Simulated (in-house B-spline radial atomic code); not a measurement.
# Rg: a test of the number of DIIS vectors

How far can the number of DIIS vectors be changed before the Rg run goes wrong?

Program: in-house B-spline radial atomic code version 1. Level of theory: non-relativistic LDA (Slater, PW92), spin-polarised, spherical fractional occupations, point nucleus, basis-set limit. These are calculated values, not measurements, unless marked.

### Step 1. The system

* element: roentgenium (Z = 111)
* charge: 0
* electrons: 111
* configuration: [Rn] 5f14 6d10 7s1
* Hamiltonian: non-relativistic
* nucleus: point

The outer shells:

[Rn] 5f14 6d10 7s1
```
[Rn] core
5f [↑↓][↑↓][↑↓][↑↓][↑↓][↑↓][↑↓]
6d [↑↓][↑↓][↑↓][↑↓][↑↓]
7s [↑ ]
```

Where spins are not typed, each open shell is filled with up spins first.

A run counts as converged when the orbital gradient is under the tolerance times 111 hartree (or under the basis's noise floor) and the energy moved by less than 1e-8 hartree times the root of its size. Energy differences under 1e-04 hartree are noise.

Settings, as recorded:

```ini
Z = 111
electrons = 111.0
configuration = [Rn] 5f14 6d10 7s1
hamiltonian = nr
method = lda,pw
spin_polarised = True
knot_spacing = 0.22
spline_order = 8
gauss_points = 12
box_radius = 50
max_iterations = 70
damping = 0.5
damped_steps = 3
diis_vectors = 10
tolerance = 1e-08
start = Thomas-Fermi
```

From the earlier run of the reference: total energy -40069.044952 hartree. Levels, eight at most:

```
orbital  occupation  energy (eV)  <r> (bohr)
5f down           7      -83.156      0.6986
  6s up           1      -71.804       1.190
6s down           1      -71.791       1.190
  6p up           3      -46.746       1.299
6p down           3      -46.721       1.298
  6d up           5       -8.862       1.788
6d down           5       -8.708       1.772
  7s up           1       -4.250       3.597
```

### Step 2. Number of DIIS vectors 0

Settings: those of step 1 with these lines changed.

```diff
@@ -13,3 +13,3 @@
 damped_steps = 3
-diis_vectors = 10
+diis_vectors = 0
 tolerance = 1e-08
```

Run with:

```sh
$ python run_scf.py task.json out
```

One command runs all members of the session, one after another, from task.json.

Main fields of the result record, rounded:

```text
{
  "status": "converged",
  "scf [iteration, energy, orbital gradient]": [
    [1, -40062.9669977, 1.28],
    [2, -40061.3479326, 0.526],
    [3, -40068.6428954, 0.0901],
    [4, -40068.9954339, 0.0256],
    [5, -40069.0408681, 0.00989],
    [6, -40069.0445491, 0.00225],
    [7, -40069.0449128, 0.00111],
    [8, -40069.0449481, 0.000263],
    [9, -40069.0449517, 0.000134],
    [10, -40069.044952, 4.24e-05],
    [11, -40069.0449521, 1.79e-05],
    [12, -40069.0449521, 8.09e-06],
    [13, -40069.0449521, 3.93e-06],
    [14, -40069.0449521, 1.94e-06],
    [15, -40069.0449521, 9.48e-07]
  ],
  "energy [hartree]": {"total": -40069.0449521, "kinetic": 40060.0304559, "nuclear": -95017.4031557, "coulomb": 15467.9143353, "xc": -579.58658761},
  "orbitals [hartree, bohr; first row names the columns]": [
    ["name", "occ", "eps", "<r>"],
    ["1s up", 1.0, -5449.0052, 0.013611],
    ["1s down", 1.0, -5449.005, 0.013611],
    ["2s up", 1.0, -981.9603, 0.056573],
    ["2s down", 1.0, -981.96026, 0.056573],
    ["2p up", 3.0, -956.10436, 0.047595],
    ["2p down", 3.0, -956.10431, 0.047595],
    ["3s up", 1.0, -263.55065, 0.13887],
    ["3s down", 1.0, -263.55057, 0.13887],
    ["3p up", 3.0, -250.32116, 0.13108],
    ["3p down", 3.0, -250.32107, 0.13108],
    ["3d up", 5.0, -225.50525, 0.11274],
    ["3d down", 5.0, -225.50519, 0.11274],
    ["4s up", 1.0, -73.711905, 0.28708],
    ["4s down", 1.0, -73.71177, 0.28708],
    ["4p up", 3.0, -67.19809, 0.28394],
    ["4p down", 3.0, -67.197958, 0.28394],
    ["4d up", 5.0, -54.925079, 0.275],
    ["4d down", 5.0, -54.924963, 0.275],
    ["5s up", 1.0, -17.636576, 0.56207],
    ["5s down", 1.0, -17.636339, 0.56207],
    ["5p up", 3.0, -14.798029, 0.57555],
    ["5p down", 3.0, -14.797775, 0.57555],
    ["4f up", 7.0, -37.617584, 0.25344],
    ["4f down", 7.0, -37.617478, 0.25344],
    ["5d up", 5.0, -9.6366414, 0.60821],
    ["5d down", 5.0, -9.63635, 0.60821],
    ["6s up", 1.0, -2.6387473, 1.1902],
    ["6s down", 1.0, -2.6382935, 1.1899],
    ["6p up", 3.0, -1.7178997, 1.2995],
    ["6p down", 3.0, -1.7169698, 1.2984],
    ["5f up", 7.0, -3.0562654, 0.69865],
    ["5f down", 7.0, -3.0559173, 0.69864],
    ["6d up", 5.0, -0.32566905, 1.7885],
    ["6d down", 5.0, -0.32002852, 1.7723],
    ["7s up", 1.0, -0.15619686, 3.5968]
  ],
  "sum_r [bohr^k]": {"-1": 856.0126, "1": 63.2083, "2": 84.52728},
  "energy_minus_base [hartree]": 7.27595761e-12
}
```

Wall time 0.36 s (1 thread, shared host).

energy_minus_base is the energy less that of the reference run.

### Step 3. Number of DIIS vectors 2

Settings: those of step 2 with these lines changed.

```diff
@@ -13,3 +13,3 @@
 damped_steps = 3
-diis_vectors = 0
+diis_vectors = 2
 tolerance = 1e-08
```

Main fields:

```text
{
  "status": "converged",
  "scf [iteration, energy, orbital gradient]": [
    [1, -40062.9669977, 1.28],
    [2, -40061.3479326, 0.526],
    [3, -40068.6428954, 0.0901],
    [4, -40068.9954339, 0.0256],
    [5, -40068.9019597, 0.0467],
    [6, -40069.0436149, 0.00486],
    [7, -40069.0447673, 0.00193],
    [8, -40069.0449505, 0.000188],
    [9, -40069.0449519, 6.67e-05],
    [10, -40069.0449521, 2.22e-05],
    [11, -40069.044952, 4.32e-05],
    [12, -40069.0449521, 8.58e-06],
    [13, -40069.0449521, 3.71e-06],
    [14, -40069.0449521, 2.65e-07]
  ],
  "energy [hartree]": {"total": -40069.0449521, "kinetic": 40060.030525, "nuclear": -95017.4033752, "coulomb": 15467.9144893, "xc": -579.586591157},
  "orbitals [hartree, bohr; first row names the columns]": [
    ["name", "occ", "eps", "<r>"],
    ["1s up", 1.0, -5449.0052, 0.013611],
    ["1s down", 1.0, -5449.005, 0.013611],
    ["2s up", 1.0, -981.96029, 0.056573],
    ["2s down", 1.0, -981.96026, 0.056573],
    ["2p up", 3.0, -956.10436, 0.047595],
    ["2p down", 3.0, -956.10431, 0.047595],
    ["3s up", 1.0, -263.55065, 0.13887],
    ["3s down", 1.0, -263.55057, 0.13887],
    ["3p up", 3.0, -250.32116, 0.13108],
    ["3p down", 3.0, -250.32107, 0.13108],
    ["3d up", 5.0, -225.50525, 0.11274],
    ["3d down", 5.0, -225.50519, 0.11274],
    ["4s up", 1.0, -73.711903, 0.28708],
    ["4s down", 1.0, -73.711768, 0.28708],
    ["4p up", 3.0, -67.198089, 0.28394],
    ["4p down", 3.0, -67.197956, 0.28394],
    ["4d up", 5.0, -54.925077, 0.275],
    ["4d down", 5.0, -54.924961, 0.275],
    ["5s up", 1.0, -17.636576, 0.56207],
    ["5s down", 1.0, -17.636338, 0.56207],
    ["5p up", 3.0, -14.798029, 0.57555],
    ["5p down", 3.0, -14.797774, 0.57555],
    ["4f up", 7.0, -37.617582, 0.25344],
    ["4f down", 7.0, -37.617476, 0.25344],
    ["5d up", 5.0, -9.6366407, 0.60821],
    ["5d down", 5.0, -9.6363493, 0.60821],
    ["6s up", 1.0, -2.6387473, 1.1902],
    ["6s down", 1.0, -2.6382935, 1.1899],
    ["6p up", 3.0, -1.7178998, 1.2995],
    ["6p down", 3.0, -1.7169699, 1.2984],
    ["5f up", 7.0, -3.0562649, 0.69865],
    ["5f down", 7.0, -3.0559168, 0.69864],
    ["6d up", 5.0, -0.3256693, 1.7885],
    ["6d down", 5.0, -0.3200288, 1.7723],
    ["7s up", 1.0, -0.15619713, 3.5968]
  ],
  "sum_r [bohr^k]": {"-1": 856.0126, "1": 63.20831, "2": 84.52734},
  "energy_minus_base [hartree]": -2.18278728e-11
}
```

Wall time 0.33 s (1 thread, shared host).

### Step 4. Number of DIIS vectors 4

Settings: those of step 3 with these lines changed.

```diff
@@ -13,3 +13,3 @@
 damped_steps = 3
-diis_vectors = 2
+diis_vectors = 4
 tolerance = 1e-08
```

Main fields:

```text
{
  "status": "converged",
  "scf [iteration, energy, orbital gradient]": [
    [1, -40062.9669977, 1.28],
    [2, -40061.3479326, 0.526],
    [3, -40068.6428954, 0.0901],
    [4, -40068.9954339, 0.0256],
    [5, -40068.9019597, 0.0467],
    [6, -40069.0436149, 0.00486],
    [7, -40069.0449374, 0.000602],
    [8, -40069.0449519, 6.61e-05],
    [9, -40069.0449521, 1.17e-05],
    [10, -40069.0449521, 1.07e-06]
  ],
  "energy [hartree]": {"total": -40069.0449521, "kinetic": 40060.0305552, "nuclear": -95017.4039814, "coulomb": 15467.915074, "xc": -579.58659987},
  "orbitals [hartree, bohr; first row names the columns]": [
    ["name", "occ", "eps", "<r>"],
    ["1s up", 1.0, -5449.0052, 0.013611],
    ["1s down", 1.0, -5449.005, 0.013611],
    ["2s up", 1.0, -981.96029, 0.056573],
    ["2s down", 1.0, -981.96025, 0.056573],
    ["2p up", 3.0, -956.10435, 0.047595],
    ["2p down", 3.0, -956.1043, 0.047595],
    ["3s up", 1.0, -263.55065, 0.13887],
    ["3s down", 1.0, -263.55056, 0.13887],
    ["3p up", 3.0, -250.32115, 0.13108],
    ["3p down", 3.0, -250.32106, 0.13108],
    ["3d up", 5.0, -225.50524, 0.11274],
    ["3d down", 5.0, -225.50518, 0.11274],
    ["4s up", 1.0, -73.711897, 0.28708],
    ["4s down", 1.0, -73.711762, 0.28708],
    ["4p up", 3.0, -67.198083, 0.28394],
    ["4p down", 3.0, -67.197951, 0.28394],
    ["4d up", 5.0, -54.925072, 0.275],
    ["4d down", 5.0, -54.924956, 0.275],
    ["5s up", 1.0, -17.63657, 0.56207],
    ["5s down", 1.0, -17.636333, 0.56207],
    ["5p up", 3.0, -14.798023, 0.57555],
    ["5p down", 3.0, -14.797769, 0.57555],
    ["4f up", 7.0, -37.617576, 0.25344],
    ["4f down", 7.0, -37.617471, 0.25344],
    ["5d up", 5.0, -9.636635, 0.60821],
    ["5d down", 5.0, -9.6363436, 0.60821],
    ["6s up", 1.0, -2.6387426, 1.1902],
    ["6s down", 1.0, -2.6382888, 1.1898],
    ["6p up", 3.0, -1.7178953, 1.2995],
    ["6p down", 3.0, -1.7169655, 1.2984],
    ["5f up", 7.0, -3.0562592, 0.69865],
    ["5f down", 7.0, -3.0559111, 0.69864],
    ["6d up", 5.0, -0.32566604, 1.7885],
    ["6d down", 5.0, -0.32002551, 1.7723],
    ["7s up", 1.0, -0.15619614, 3.5968]
  ],
  "sum_r [bohr^k]": {"-1": 856.0126, "1": 63.20828, "2": 84.52717},
  "energy_minus_base [hartree]": 0.0
}
```

Wall time 0.26 s (1 thread, shared host).

### Step 5. Number of DIIS vectors 20

Settings: those of step 4 with these lines changed.

```diff
@@ -13,3 +13,3 @@
 damped_steps = 3
-diis_vectors = 4
+diis_vectors = 20
 tolerance = 1e-08
```

Main fields:

```text
{
  "status": "converged",
  "scf [iteration, energy, orbital gradient]": [
    [1, -40062.9669977, 1.28],
    [2, -40061.3479326, 0.526],
    [3, -40068.6428954, 0.0901],
    [4, -40068.9954339, 0.0256],
    [5, -40068.9019597, 0.0467],
    [6, -40069.0436149, 0.00486],
    [7, -40069.0449374, 0.000602],
    [8, -40069.0449519, 6.61e-05],
    [9, -40069.0449521, 1.16e-05],
    [10, -40069.0449521, 1.09e-06]
  ],
  "energy [hartree]": {"total": -40069.0449521, "kinetic": 40060.0305275, "nuclear": -95017.4040047, "coulomb": 15467.9151256, "xc": -579.586600511},
  "orbitals [hartree, bohr; first row names the columns]": [
    ["name", "occ", "eps", "<r>"],
    ["1s up", 1.0, -5449.0052, 0.013611],
    ["1s down", 1.0, -5449.005, 0.013611],
    ["2s up", 1.0, -981.96029, 0.056573],
    ["2s down", 1.0, -981.96025, 0.056573],
    ["2p up", 3.0, -956.10435, 0.047595],
    ["2p down", 3.0, -956.1043, 0.047595],
    ["3s up", 1.0, -263.55065, 0.13887],
    ["3s down", 1.0, -263.55056, 0.13887],
    ["3p up", 3.0, -250.32115, 0.13108],
    ["3p down", 3.0, -250.32106, 0.13108],
    ["3d up", 5.0, -225.50524, 0.11274],
    ["3d down", 5.0, -225.50518, 0.11274],
    ["4s up", 1.0, -73.711897, 0.28708],
    ["4s down", 1.0, -73.711762, 0.28708],
    ["4p up", 3.0, -67.198083, 0.28394],
    ["4p down", 3.0, -67.19795, 0.28394],
    ["4d up", 5.0, -54.925071, 0.275],
    ["4d down", 5.0, -54.924955, 0.275],
    ["5s up", 1.0, -17.636569, 0.56207],
    ["5s down", 1.0, -17.636332, 0.56207],
    ["5p up", 3.0, -14.798022, 0.57555],
    ["5p down", 3.0, -14.797768, 0.57555],
    ["4f up", 7.0, -37.617576, 0.25344],
    ["4f down", 7.0, -37.61747, 0.25344],
    ["5d up", 5.0, -9.6366345, 0.60821],
    ["5d down", 5.0, -9.636343, 0.60821],
    ["6s up", 1.0, -2.6387422, 1.1902],
    ["6s down", 1.0, -2.6382884, 1.1898],
    ["6p up", 3.0, -1.717895, 1.2995],
    ["6p down", 3.0, -1.7169652, 1.2984],
    ["5f up", 7.0, -3.0562587, 0.69865],
    ["5f down", 7.0, -3.0559106, 0.69864],
    ["6d up", 5.0, -0.32566579, 1.7885],
    ["6d down", 5.0, -0.32002525, 1.7723],
    ["7s up", 1.0, -0.15619606, 3.5968]
  ],
  "sum_r [bohr^k]": {"-1": 856.0126, "1": 63.20828, "2": 84.52716},
  "energy_minus_base [hartree]": 5.09317033e-11
}
```

It took 0.26 s on 1 thread, shared host.

### Step 6. What each setting did

| run | outcome | iterations | energy less the reference (hartree) |
| --- | --- | --- | --- |
| reference | converged | 10 | 0 |
| number of DIIS vectors 0 | converged | 15 | below noise |
| number of DIIS vectors 2 | converged | 14 | below noise |
| number of DIIS vectors 4 | converged | 10 | below noise |
| number of DIIS vectors 20 | converged | 10 | below noise |

**Reading.** Of 4 changed inputs, 4 gave the reference energy within 1e-04 hartree. Among the runs that reach the reference energy the iterations number 10 to 15, against 10: this setting changes the number of steps, not the answer. No value tried here spoils the result.
